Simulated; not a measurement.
**Alloy of GaN and AlN (32 of 64 Ga sites exchanged), 128 atoms**

Aim: relax the alloy cell and compare the gap by PBEsol and HSE06.

Method: density functional theory, PAW datasets, plane waves.

### 1 The system as built

128 atoms (32 Ga, 32 Al, 64 N); a = 12.552 Å, b = 12.552 Å, c = 12.552 Å, α = 60.00°, β = 60.00°, γ = 60.00°. All atoms were shaken off their sites by about 0.02 Å along each axis.

Steps to follow: (2) PBEsol cell relaxation at the single k point (½, ½, ½), on 1 × NVIDIA GB300 Max-Q with 8 threads of Arm Neoverse-V2; (3) HSE06 single point at the Γ point alone, on 1 × NVIDIA GB300 Max-Q with 8 threads of Arm Neoverse-V2.

### 2 PBEsol relaxation of the cell and the positions

Input file in.yaml:

```yaml
crystal:
  lattice:
    - [0.000000, 8.875843, 8.875843]
    - [8.875843, 0.000000, 8.875843]
    - [8.875843, 8.875843, 0.000000]
  atoms:
    - { symbol: Ga, position: [0.996960, 0.999848, 0.001164] }
    - { symbol: Ga, position: [0.000226, 0.002649, 0.500180] }
    - { symbol: Ga, position: [0.247687, 0.248123, 0.254444] }
    - { symbol: Ga, position: [0.750168, 0.252345, 0.246827] }
    - { symbol: Ga, position: [0.248404, 0.750865, 0.249579] }
    - { symbol: Ga, position: [0.246416, 0.247795, 0.753267] }
    - { symbol: Ga, position: [0.497778, 0.501523, 0.499322] }
    - { symbol: Ga, position: [0.751945, 0.751319, 0.251860] }
    - { symbol: Ga, position: [0.252461, 0.747221, 0.750982] }
    - { symbol: Ga, position: [0.250227, 0.250222, 0.998072] }
    - { symbol: Ga, position: [0.499310, 0.002001, 0.248846] }
    - { symbol: Ga, position: [0.247365, 0.250994, 0.502095] }
    - { symbol: Ga, position: [0.996449, 0.501727, 0.753300] }
    - { symbol: Ga, position: [0.250670, 0.748323, 0.498711] }
    - { symbol: Ga, position: [0.501854, 0.500437, 0.745831] }
    - { symbol: Ga, position: [0.748046, 0.749134, 0.501107] }
    - { symbol: Ga, position: [0.000418, 0.249716, 0.000451] }
    - { symbol: Ga, position: [0.252722, 0.999138, 0.250041] }
    - { symbol: Ga, position: [0.500004, 0.252974, 0.998252] }
    - { symbol: Ga, position: [0.748685, 0.000847, 0.249718] }
    - { symbol: Ga, position: [0.749934, 0.498362, 0.250044] }
    - { symbol: Ga, position: [0.746909, 0.001132, 0.747157] }
    - { symbol: Ga, position: [0.999773, 0.748125, 0.502510] }
    - { symbol: Ga, position: [0.750345, 0.501434, 0.748510] }
    - { symbol: Ga, position: [0.748139, 0.002051, 0.998527] }
    - { symbol: Ga, position: [0.996152, 0.250951, 0.251556] }
    - { symbol: Ga, position: [0.249830, 0.001785, 0.500273] }
    - { symbol: Ga, position: [0.249740, 0.500772, 0.496795] }
    - { symbol: Ga, position: [0.497476, 0.747964, 0.253094] }
    - { symbol: Ga, position: [0.750784, 0.496835, 0.502440] }
    - { symbol: Ga, position: [0.995593, 0.753520, 0.749507] }
    - { symbol: Ga, position: [0.494724, 0.751950, 0.752799] }
    - { symbol: Al, position: [0.498332, 0.000129, 0.000275] }
    - { symbol: Al, position: [0.002320, 0.499577, 0.999422] }
    - { symbol: Al, position: [0.495318, 0.500702, 0.001198] }
    - { symbol: Al, position: [0.501472, 0.999382, 0.500275] }
    - { symbol: Al, position: [0.001840, 0.500292, 0.500841] }
    - { symbol: Al, position: [0.750394, 0.253446, 0.748402] }
    - { symbol: Al, position: [0.747451, 0.752058, 0.750658] }
    - { symbol: Al, position: [0.998200, 0.997235, 0.250284] }
    - { symbol: Al, position: [0.748315, 0.247267, 0.002983] }
    - { symbol: Al, position: [0.002222, 0.498922, 0.251168] }
    - { symbol: Al, position: [0.247632, 0.752643, 0.000665] }
    - { symbol: Al, position: [0.002107, 0.999855, 0.748301] }
    - { symbol: Al, position: [0.498928, 0.503573, 0.247905] }
    - { symbol: Al, position: [0.751685, 0.748852, 0.000903] }
    - { symbol: Al, position: [0.498845, 0.002061, 0.750382] }
    - { symbol: Al, position: [0.755459, 0.250456, 0.500203] }
    - { symbol: Al, position: [0.000747, 0.748028, 0.999837] }
    - { symbol: Al, position: [0.998061, 0.254065, 0.495068] }
    - { symbol: Al, position: [0.252007, 0.497611, 0.249787] }
    - { symbol: Al, position: [0.501963, 0.749386, 0.997368] }
    - { symbol: Al, position: [0.252353, 0.000122, 0.744589] }
    - { symbol: Al, position: [0.498655, 0.247992, 0.501280] }
    - { symbol: Al, position: [0.251210, 0.500133, 0.748383] }
    - { symbol: Al, position: [0.500481, 0.750034, 0.498232] }
    - { symbol: Al, position: [0.253239, 0.994010, 0.000717] }
    - { symbol: Al, position: [0.251407, 0.501438, 0.000733] }
    - { symbol: Al, position: [0.501340, 0.248509, 0.250040] }
    - { symbol: Al, position: [0.750758, 0.500136, 0.002397] }
    - { symbol: Al, position: [0.749507, 0.997504, 0.501674] }
    - { symbol: Al, position: [0.999771, 0.751131, 0.246727] }
    - { symbol: Al, position: [0.999231, 0.252801, 0.750067] }
    - { symbol: Al, position: [0.497094, 0.252385, 0.753066] }
    - { symbol: N, position: [0.061878, 0.065183, 0.062856] }
    - { symbol: N, position: [0.564277, 0.061934, 0.062568] }
    - { symbol: N, position: [0.066116, 0.556685, 0.062321] }
    - { symbol: N, position: [0.060769, 0.062337, 0.563037] }
    - { symbol: N, position: [0.311280, 0.311828, 0.312999] }
    - { symbol: N, position: [0.563060, 0.562380, 0.061462] }
    - { symbol: N, position: [0.562331, 0.065682, 0.560447] }
    - { symbol: N, position: [0.815442, 0.311513, 0.311470] }
    - { symbol: N, position: [0.060496, 0.562205, 0.565755] }
    - { symbol: N, position: [0.310657, 0.814267, 0.311498] }
    - { symbol: N, position: [0.312418, 0.309799, 0.814776] }
    - { symbol: N, position: [0.566703, 0.563283, 0.557883] }
    - { symbol: N, position: [0.814280, 0.811073, 0.313753] }
    - { symbol: N, position: [0.812964, 0.311057, 0.815865] }
    - { symbol: N, position: [0.312512, 0.815385, 0.810854] }
    - { symbol: N, position: [0.812091, 0.812208, 0.811840] }
    - { symbol: N, position: [0.066056, 0.059364, 0.312046] }
    - { symbol: N, position: [0.310932, 0.311886, 0.062538] }
    - { symbol: N, position: [0.564818, 0.061147, 0.312882] }
    - { symbol: N, position: [0.813966, 0.313333, 0.062294] }
    - { symbol: N, position: [0.061735, 0.560785, 0.313394] }
    - { symbol: N, position: [0.311807, 0.810904, 0.062470] }
    - { symbol: N, position: [0.066585, 0.060429, 0.809328] }
    - { symbol: N, position: [0.312346, 0.314581, 0.559536] }
    - { symbol: N, position: [0.564163, 0.561859, 0.311233] }
    - { symbol: N, position: [0.807498, 0.813371, 0.062244] }
    - { symbol: N, position: [0.562013, 0.061271, 0.814790] }
    - { symbol: N, position: [0.816302, 0.311619, 0.558778] }
    - { symbol: N, position: [0.064390, 0.559661, 0.811803] }
    - { symbol: N, position: [0.308779, 0.813773, 0.565788] }
    - { symbol: N, position: [0.563287, 0.561495, 0.815639] }
    - { symbol: N, position: [0.812558, 0.811530, 0.562295] }
    - { symbol: N, position: [0.060966, 0.315105, 0.063268] }
    - { symbol: N, position: [0.309766, 0.064302, 0.312935] }
    - { symbol: N, position: [0.563326, 0.313039, 0.060915] }
    - { symbol: N, position: [0.814303, 0.062598, 0.311852] }
    - { symbol: N, position: [0.063219, 0.812348, 0.060729] }
    - { symbol: N, position: [0.064662, 0.310727, 0.563049] }
    - { symbol: N, position: [0.314159, 0.562985, 0.312571] }
    - { symbol: N, position: [0.562548, 0.813544, 0.062487] }
    - { symbol: N, position: [0.315510, 0.060116, 0.810773] }
    - { symbol: N, position: [0.563144, 0.309907, 0.564452] }
    - { symbol: N, position: [0.812558, 0.562656, 0.315290] }
    - { symbol: N, position: [0.814959, 0.061023, 0.811868] }
    - { symbol: N, position: [0.062369, 0.810428, 0.564155] }
    - { symbol: N, position: [0.312390, 0.561250, 0.811083] }
    - { symbol: N, position: [0.565799, 0.813851, 0.562338] }
    - { symbol: N, position: [0.810865, 0.562031, 0.813930] }
    - { symbol: N, position: [0.312153, 0.059668, 0.065466] }
    - { symbol: N, position: [0.813314, 0.059414, 0.061470] }
    - { symbol: N, position: [0.065316, 0.311680, 0.313760] }
    - { symbol: N, position: [0.313762, 0.563720, 0.060169] }
    - { symbol: N, position: [0.311767, 0.061842, 0.560452] }
    - { symbol: N, position: [0.561944, 0.314712, 0.312014] }
    - { symbol: N, position: [0.812231, 0.562372, 0.063810] }
    - { symbol: N, position: [0.810276, 0.060658, 0.564999] }
    - { symbol: N, position: [0.061719, 0.812262, 0.314783] }
    - { symbol: N, position: [0.062712, 0.312140, 0.812481] }
    - { symbol: N, position: [0.311930, 0.559943, 0.563000] }
    - { symbol: N, position: [0.563387, 0.812367, 0.313061] }
    - { symbol: N, position: [0.562036, 0.311276, 0.813892] }
    - { symbol: N, position: [0.814528, 0.558463, 0.566179] }
    - { symbol: N, position: [0.064956, 0.813115, 0.810993] }
    - { symbol: N, position: [0.566204, 0.812947, 0.809034] }
kpoints:
  mp_grid: { grid: [1, 1, 1], shift: [0.5, 0.5, 0.5] }
hamiltonian:
  xc: pbesol
scf:
  occupations: { method: fermi_dirac, width: 0.01 }
relax:
  f_tol: 0.03
  max_steps: 80
  escape_saddle: false
  adjacent_minimum: "off"
  cell: { fix: [shape] }
output:
  forces: true
  eigenvalues: true
  populations: true
```

The run is started by

```console
$ dft run in.yaml --threads 8 --pin off --max-ram 118750MiB --runs-dir r --events-out ev --progress --plain --backend cuda --devices 0,
```

Further steps of the session: Single point with HSE06.

**Question.** What will these runs give? Wanted: for each run, top filled to lowest empty.

As calculated:

```
             level         time   k points  top filled to lowest empty (eV)
PBEsol, relaxation  7.9 s (GPU)  (½, ½, ½)                             3.76
             HSE06   52 s (GPU)          Γ                             4.13
```

```
     quantity                                                                         value
   relaxation                                              5 recorded steps, 3.04 eV gained
largest shift                                                                 0.09 Å (N117)
 relaxed cell  a = 12.551 Å, b = 12.551 Å, c = 12.551 Å, α = 60.00°, β = 60.00°, γ = 60.00°
   mean bonds                                                      Al–N 1.897, Ga–N 1.947 Å
```

**In words.** Relaxation gains 3.04 eV, with shifts up to 0.09 Å (N117), while the volume changes by -0.0 %. The mean lengths of the listed bonds run from Al–N 1.90 Å to Ga–N 1.95 Å. Rows on different k points differ by sampling as well as by level. With one k point the spacing samples only the states that fold onto it, so it can exceed the gap over the zone.
